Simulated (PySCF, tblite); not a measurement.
# C6H13PSe: geometry, infrared bands and NMR shifts

What infrared bands and NMR shifts should C6H13PSe (`C/C=C\[P@H](=[Se])CCC`) show?

Computed with tblite 0.8.0 and PySCF 2.14.0, with density-fitted response routines of our own, on a single molecule in the gas phase. Atoms are numbered from 0 throughout.

## Step 1: The molecule as given

21 atoms, charge 0, multiplicity 1; geometry from: force field or distance geometry start.

Bonds of the start (Å): C0–C1 1.47, C1–C2 1.31, C2–P3 1.80, P3–Se4 1.99, P3–C5 1.81, C5–C6 1.49, C6–C7 1.53, C0–H8 1.11, C0–H9 1.09, C0–H10 1.12, C1–H11 1.10, C2–H12 1.11, P3–H13 1.39, C5–H14 1.09, C5–H15 1.11, C6–H16 1.11, C6–H17 1.11, C7–H18 1.13, C7–H19 1.09, C7–H20 1.11.

## Step 2: Relaxing the molecule with GFN2-xTB

Job settings and geometry (Å):

```
{"job": {"kind": "relax", "xc": "GFN2-xTB", "basis": "xTB"}, "charge": 0, "multiplicity": 1}
C      3.370000    -0.223000     0.776600
C      2.694600     1.009000     0.332300
C      1.519000     1.076500    -0.242100
P      0.507700    -0.360500    -0.609400
Se     0.881400    -0.759400    -2.522800
C     -1.123800     0.029100     0.080700
C     -2.267100    -0.606300    -0.631500
C     -3.498500    -0.114300     0.140700
H      3.445900    -0.181600     1.887000
H      2.928500    -1.161200     0.447800
H      4.426900    -0.215200     0.410600
H      3.204300     1.968600     0.503000
H      1.116900     2.077900    -0.516200
H      0.941600    -1.530200     0.011900
H     -1.129300    -0.295700     1.125400
H     -1.241600     1.133900     0.027400
H     -2.365400    -0.239600    -1.677800
H     -2.258700    -1.711700    -0.622800
H     -3.228500     0.945300     0.411800
H     -4.418700    -0.170500    -0.438900
H     -3.514100    -0.654200     1.105700
```

Run with:

```console
> OMP_NUM_THREADS=1 python probes_run.py task.json out
```

One launch serves the whole session: the jobs run in the order shown.

The program printed:

```text
step      E/eV     max force
  0    -684.18543    3.377
  1    -684.45669    1.265
  2    -684.57107    1.100
  3    -684.68517    0.985
  4    -684.75109    0.594
  5    -684.79538    0.455
  6    -684.81867    0.409
  7    -684.83820    0.351
  8    -684.85634    0.281
  9    -684.87293    0.259
 10    -684.88361    0.223
 11    -684.88985    0.158
 12    -684.89601    0.186
 13    -684.90410    0.216
 14    -684.91237    0.231
 15    -684.91928    0.219
 16    -684.92539    0.177
 17    -684.93170    0.233
 18    -684.93837    0.236
 19    -684.94480    0.193
 20    -684.95011    0.176
 21    -684.95486    0.170
 22    -684.95943    0.168
 23    -684.96270    0.130
 24    -684.96447    0.075
 25    -684.96559    0.074
 26    -684.96685    0.092
 27    -684.96843    0.100
 28    -684.96987    0.080
 29    -684.97096    0.063
 30    -684.97198    0.084
 31    -684.97324    0.104
 32    -684.97467    0.094
 33    -684.97596    0.073
 34    -684.97701    0.065
 35    -684.97799    0.070
 36    -684.97908    0.091
 37    -684.98022    0.076
 38    -684.98140    0.083
 39    -684.98276    0.090
 40    -684.98435    0.110
 41    -684.98596    0.129
 42    -684.98743    0.112
 43    -684.98890    0.090
 44    -684.99048    0.100
 45    -684.99211    0.110
 46    -684.99361    0.096
 47    -684.99492    0.078
 48    -684.99612    0.072
 49    -684.99713    0.074
 50    -684.99757    0.108
 51    -684.99823    0.077
 52    -684.99873    0.062
 53    -684.99985    0.062
 54    -685.00061    0.061
 55    -685.00147    0.054
 56    -685.00203    0.067
 57    -685.00270    0.074
 58    -685.00366    0.077
 59    -685.00496    0.075
 60    -685.00633    0.069
 61    -685.00763    0.092
 62    -685.00903    0.110
 63    -685.01069    0.112
 64    -685.01246    0.105
 65    -685.01437    0.105
 66    -685.01664    0.110
 67    -685.01848    0.150
 68    -685.02108    0.175
 69    -685.02357    0.099
 70    -685.02624    0.095
 71    -685.02755    0.101
 72    -685.03081    0.118
 73    -685.03394    0.132
 74    -685.03642    0.126
 75    -685.03928    0.090
 76    -685.04156    0.096
 77    -685.04386    0.097
 78    -685.04597    0.098
 79    -685.04817    0.136
 80    -685.05093    0.154
 81    -685.05428    0.126
 82    -685.05685    0.100
 83    -685.05684    0.172
 84    -685.05921    0.069
 85    -685.06004    0.066
 86    -685.06194    0.073
 87    -685.06286    0.076
 88    -685.06355    0.055
 89    -685.06398    0.049
 90    -685.06451    0.051
 91    -685.06528    0.061
 92    -685.06619    0.069
 93    -685.06706    0.076
 94    -685.06794    0.073
 95    -685.06886    0.053
 96    -685.06958    0.056
 97    -685.07027    0.070
 98    -685.07086    0.067
 99    -685.07170    0.052
100    -685.07231    0.052
101    -685.07351    0.056
102    -685.07438    0.055
103    -685.07513    0.056
104    -685.07583    0.055
105    -685.07652    0.061
106    -685.07721    0.064
107    -685.07805    0.059
108    -685.07914    0.066
109    -685.08042    0.072
110    -685.08159    0.061
111    -685.08239    0.061
112    -685.08289    0.045
113    -685.08332    0.038
114    -685.08368    0.039
115    -685.08389    0.031
116    -685.08408    0.029
117    -685.08429    0.030
118    -685.08454    0.036
119    -685.08475    0.029
120    -685.08490    0.027
121    -685.08503    0.022
122    -685.08520    0.027
123    -685.08539    0.029
124    -685.08557    0.029
125    -685.08570    0.032
126    -685.08582    0.032
127    -685.08596    0.030
128    -685.08613    0.027
129    -685.08630    0.026
130    -685.08646    0.024
131    -685.08660    0.025
132    -685.08676    0.024
133    -685.08696    0.027
134    -685.08720    0.032
135    -685.08748    0.040
136    -685.08776    0.046
137    -685.08805    0.042
138    -685.08834    0.035
139    -685.08857    0.024
140    -685.08872    0.026
141    -685.08883    0.023
142    -685.08895    0.026
143    -685.08911    0.031
144    -685.08930    0.033
145    -685.08949    0.036
146    -685.08965    0.031
147    -685.08980    0.027
148    -685.08995    0.026
149    -685.09008    0.023
150    -685.09018    0.022
151    -685.09028    0.021
152    -685.09037    0.022
153    -685.09047    0.023
154    -685.09056    0.022
155    -685.09064    0.018
156    -685.09073    0.018
157    -685.09082    0.019
158    -685.09090    0.016
159    -685.09097    0.017
160    -685.09104    0.017
161    -685.09111    0.016
162    -685.09119    0.018
163    -685.09128    0.021
164    -685.09138    0.022
165    -685.09147    0.019
166    -685.09154    0.014
167    -685.09159    0.012
168    -685.09162    0.010
169    -685.09164    0.009
```

Relaxation path: (not every step is listed)

```
step  energy from step 0 (eV)  largest force (eV/Å)
   0                   0.0000                3.3767
   1                  -0.2713                1.2654
   2                  -0.3856                1.0997
   3                  -0.4997                0.9846
   4                  -0.5657                0.5943
   5                  -0.6100                0.4553
   6                  -0.6332                0.4093
   7                  -0.6528                0.3507
   8                  -0.6709                0.2812
  23                  -0.7773                0.1301
  38                  -0.7960                0.0835
  53                  -0.8144                0.0624
  68                  -0.8356                0.1747
  83                  -0.8714                0.1718
  98                  -0.8854                0.0669
 113                  -0.8979                0.0380
 128                  -0.9007                0.0271
 143                  -0.9037                0.0313
 158                  -0.9055                0.0162
 164                  -0.9059                0.0220
 165                  -0.9060                0.0194
 166                  -0.9061                0.0145
 167                  -0.9062                0.0119
 168                  -0.9062                0.0105
 169                  -0.9062                0.0087
```

Close pairs (by a distance rule), those that changed most:

```
  bond  before (Å)  after (Å)  change (Å)
P3–Se4       1.990      2.087      +0.097
C7–H18       1.127      1.088      -0.039
 C5–C6       1.489      1.525      +0.036
C2–H12       1.113      1.083      -0.030
C0–H10       1.119      1.089      -0.030
 C0–H8       1.114      1.091      -0.023
 P3–C5       1.814      1.835      +0.022
C6–H16       1.113      1.093      -0.020
```

The next job starts from the end point, and lists it.

## Step 3: Vibrational analysis with GFN2-xTB

Job settings and geometry (Å):

```
{"job": {"kind": "ir", "xc": "GFN2-xTB", "basis": "xTB"}, "charge": 0, "multiplicity": 1}
C      3.581308    -0.355762     0.352346
C      2.861200     0.926987     0.550913
C      1.566335     1.104506     0.313293
P      0.495064    -0.176822    -0.373760
Se     0.808445    -0.666846    -2.378271
C     -1.201975     0.398891     0.022512
C     -2.217092    -0.665964    -0.380276
C     -3.645384    -0.223255    -0.093927
H      3.849038    -0.792198     1.315498
H      2.964394    -1.062210    -0.203187
H      4.504325    -0.184806    -0.199431
H      3.453037     1.753608     0.926250
H      1.092159     2.069718     0.445074
H      0.632168    -1.251164     0.513253
H     -1.263787     0.626280     1.090739
H     -1.373634     1.321006    -0.544001
H     -2.101618    -0.873532    -1.447386
H     -2.001439    -1.593164     0.159944
H     -3.874784     0.695536    -0.629497
H     -4.348855    -0.988895    -0.411070
H     -3.787828    -0.044971     0.970512
```

The program printed:

```text
mode    cm-1     km/mol
  1      43.1      0.35
  2      70.2      0.23
  3      74.3      2.13
  4      85.9      0.21
  5     119.7      1.39
  6     124.8      2.91
  7     181.4      1.39
  8     216.1      1.96
  9     235.0      0.02
 10     262.0      2.74
 11     346.5      6.28
 12     358.4      0.70
 13     477.6     10.24
 14     526.2      9.99
 15     690.0     16.17
 16     718.1     10.86
 17     748.6     50.07
 18     768.6     60.47
 19     802.8    101.02
 20     819.7    174.37
 21     886.4    101.88
 22     902.6     10.45
 23     943.7      2.70
 24     982.0      8.49
 25    1007.8     79.40
 26    1029.1      3.04
 27    1059.9      3.74
 28    1082.0      6.35
 29    1108.0     23.15
 30    1202.3      1.85
 31    1203.5      0.49
 32    1206.7      2.74
 33    1265.3      2.35
 34    1298.4      1.45
 35    1338.5      0.47
 36    1393.0     19.84
 37    1417.2      1.55
 38    1421.4      1.50
 39    1449.0      5.74
 40    1463.0     11.72
 41    1483.8      0.26
 42    1501.2      4.56
 43    1502.1      2.37
 44    1665.2     55.49
 45    2187.9    247.05
 46    2922.2     10.10
 47    2934.6     13.64
 48    2949.5     33.69
 49    2972.1     16.69
 50    2992.3     14.35
 51    3006.0     12.82
 52    3021.5      4.09
 53    3024.4      9.79
 54    3025.6     42.15
 55    3035.0     30.26
 56    3043.2     52.04
 57    3045.8     26.32
```

The strongest bands and the atoms that carry them (share of the mass-weighted mode):

```
cm⁻¹  km/mol                         atoms
 769    60.5     C5 36 %, P3 27 %, C2 15 %
 803   101.0  H13 28 %, H17 19 %, H16 17 %
 820   174.4             H13 77 %, C2 11 %
 886   101.9  H13 32 %, H18 11 %, H20 10 %
1008    79.4            H14 32 %, H15 22 %
1665    55.5              C1 54 %, C2 40 %
2188   247.1                      H13 97 %
3043    52.0            H11 77 %, H12 10 %
```

## Step 4: NMR shieldings: PBE0/pcSseg-1

Same as in step 3 but for these lines:

```diff
@@ -1,2 +1,2 @@
-{"job": {"kind": "ir", "xc": "GFN2-xTB", "basis": "xTB"}, "charge": 0, "multiplicity": 1}
+{"job": {"kind": "nmr", "xc": "PBE0", "basis": "pcSseg-1"}, "charge": 0, "multiplicity": 1}
 C      3.581308    -0.355762     0.352346
```

With the program's defaults for keys left out, this is: GIAO PBE0/pcSseg-1 NMR shielding, non-relativistic, gas phase.

The program printed:

```text
coarse grid: 76960 points
cycle   1  E = -2978.2932044246  dE = -1.220e-01  |g| = 7.676e-01  |ddm| = 4.212e+00
cycle   2  E = -2978.2785990284  dE =  1.461e-02  |g| = 5.832e-01  |ddm| = 1.613e+00
cycle   3  E = -2978.3536329934  dE = -7.503e-02  |g| = 2.396e-01  |ddm| = 1.219e+00
cycle   4  E = -2978.3679962990  dE = -1.436e-02  |g| = 6.561e-02  |ddm| = 4.086e-01
cycle   5  E = -2978.3688712857  dE = -8.750e-04  |g| = 2.281e-02  |ddm| = 9.521e-02
cycle   6  E = -2978.3690025526  dE = -1.313e-04  |g| = 4.351e-03  |ddm| = 2.531e-02
cycle   7  E = -2978.3690067338  dE = -4.181e-06  |g| = 1.536e-03  |ddm| = 7.036e-03
final grid: 162088 points
cycle   8  E = -2978.3690132612  dE =  8.173e-07  |g| = 2.357e-03  |ddm| = 6.893e-03
cycle   9  E = -2978.3690110761  dE =  2.185e-06  |g| = 3.726e-03  |ddm| = 9.367e-03
cycle  10  E = -2978.3690149114  dE = -3.835e-06  |g| = 1.954e-04  |ddm| = 5.515e-03
cycle  11  E = -2978.3690149195  dE = -8.135e-09  |g| = 3.025e-05  |ddm| = 2.137e-04
cycle  12  E = -2978.3690149197  dE = -2.174e-10  |g| = 4.348e-06  |ddm| = 3.047e-05
converged SCF energy = -2978.3690149197

GIAO shielding tensors (ppm)
atom      isotropic    diamagn.    paramagn.     s11        s22        s33       span
  0 C      165.102     250.520     -85.418    151.789    166.525    176.991     25.202
  1 C       31.147     254.648    -223.501    -91.997     22.609    162.830    254.826
  2 C       55.021     266.554    -211.532    -48.704     74.577    139.191    187.895
  3 P      324.785     967.546    -642.761    228.465    291.204    454.686    226.221
  4 Se    2201.417    3001.861    -800.444   2033.690   2249.190   2321.371    287.682
  5 C      148.475     259.634    -111.159    130.944    146.020    168.461     37.517
  6 C      164.458     247.687     -83.228    154.561    168.156    170.658     16.097
  7 C      169.136     243.569     -74.433    157.611    161.677    188.120     30.509
  8 H       29.831      28.413       1.418     26.187     26.943     36.361     10.174
  9 H       28.344      31.012      -2.668     22.015     28.223     34.795     12.780
 10 H       29.643      26.725       2.919     26.221     26.757     35.952      9.731
 11 H       24.865      29.934      -5.069     22.837     24.195     27.563      4.726
 12 H       25.839      34.281      -8.442     22.541     25.543     29.432      6.892
 13 H       24.302      32.040      -7.738     19.148     22.324     31.434     12.286
 14 H       29.891      35.595      -5.704     24.939     29.755     34.979     10.040
 15 H       30.300      34.766      -4.467     26.312     30.071     34.516      8.204
 16 H       29.214      31.339      -2.125     22.042     30.786     34.814     12.773
 17 H       30.609      31.880      -1.271     24.843     31.161     35.822     10.978
 18 H       30.696      27.851       2.845     26.227     29.004     36.857     10.631
 19 H       30.219      25.891       4.327     25.237     27.413     38.006     12.769
 20 H       30.651      28.145       2.506     26.091     28.773     37.088     10.997
```

Wall time 93 s (1 thread of Arm Neoverse N1, shared host); peak memory 1 GiB.

Shifts follow as δ = σ(reference) − σ, with reference shieldings (ppm) from runs at the same level and on the same kind of geometry: ¹H TMS 31.72, ¹³C TMS 186.9, ³¹P H3PO4 318.4, ⁷⁷Se Me2Se 1758. The references are single molecules in the gas phase, so shifts against H2O, NH3, PH3, H3PO4 or CFCl3 are not on the usual liquid scales and can be off by tens of ppm. Atoms listed in one row are averaged.

```
        atoms                                 environment  σ (ppm)  δ (ppm)
           C1                                   alkene CH     31.1    155.8
           C2                                   alkene CH     55.0    131.9
           C5                         sp3 CH2 bonded to P    148.5     38.5
           C6                                     sp3 CH2    164.5     22.5
           C0                       allylic methyl carbon    165.1     21.8
           C7                               methyl carbon    169.1     17.8
          H13  hydrogen on a phosphorus bonded to 2 C, Se    24.30     7.42
          H11                    hydrogen on an alkene CH    24.86     6.85
          H12                    hydrogen on an alkene CH    25.84     5.88
          H16                      hydrogen on an sp3 CH2    29.21     2.50
  H8, H9, H10        hydrogen on an allylic methyl carbon    29.27     2.44
          H14          hydrogen on an sp3 CH2 bonded to P    29.89     1.83
          H15          hydrogen on an sp3 CH2 bonded to P    30.30     1.42
H18, H19, H20                 hydrogen on a methyl carbon    30.52     1.20
          H17                      hydrogen on an sp3 CH2    30.61     1.11
           P3             phosphorus bonded to 2 C, Se, H    324.8     -6.4
          Se4                        selenium bonded to P     2201     -443
```

Charges from the same density, by scheme (e):

```
atoms  Mulliken    IAO  Hirshfeld  ESP fit
   C0     -0.25  -0.43      -0.11    -0.06
   C1     -0.14  -0.08      -0.01    -0.14
   C2     -0.37  -0.42      -0.11    -0.11
   P3      0.49   0.89       0.30    -0.25
  Se4     -0.43  -0.57      -0.31    -0.25
   C5     -0.46  -0.47      -0.10    -0.11
   C6     -0.28  -0.25      -0.07     0.25
   C7     -0.25  -0.41      -0.11    -0.32
```

Mayer bond orders: C0–C1 1.07, C1–C2 1.91, C2–P3 0.89, P3–Se4 1.55, P3–C5 0.93, C5–C6 1.02, C6–C7 1.07.

## Step 5: What came out

| quantity | value |
| --- | --- |
| strongest single infrared mode (GFN2-xTB) | 2188 cm⁻¹, 247 km/mol |
| zero-point energy (GFN2-xTB) | 108.1 kcal/mol |
| ¹³C shifts against TMS (PBE0/pcSseg-1) | 155.8, 131.9, 38.5, 22.5, 21.8, 17.8 ppm |
| ¹H shifts against TMS (PBE0/pcSseg-1, means over atoms taken as alike) | 7.42, 6.85, 5.88, 2.50, 2.44, 1.83, 1.42, 1.20, 1.11 ppm |
| ³¹P shifts against H3PO4 (PBE0/pcSseg-1) | -6.4 ppm |
| ⁷⁷Se shifts against Me2Se (PBE0/pcSseg-1) | -443 ppm |

Over 169 steps the energy fell by 0.906 eV; of the close pairs, P3–Se4 changed most, 1.990 to 2.087 Å. All 57 modes are real, so the xTB geometry is a minimum. The strongest single mode, at 2188 cm⁻¹, moves mainly H13. Unscaled tight-binding wavenumbers are off by several per cent, some by more. Its intensities can rank the bands wrongly. At PBE0/pcSseg-1: The largest span, 288 ppm, is at Se4, where the paramagnetic term is -800 ppm. Spin-orbit coupling is left out, which matters for shieldings and couplings at and beside the heavy atoms.
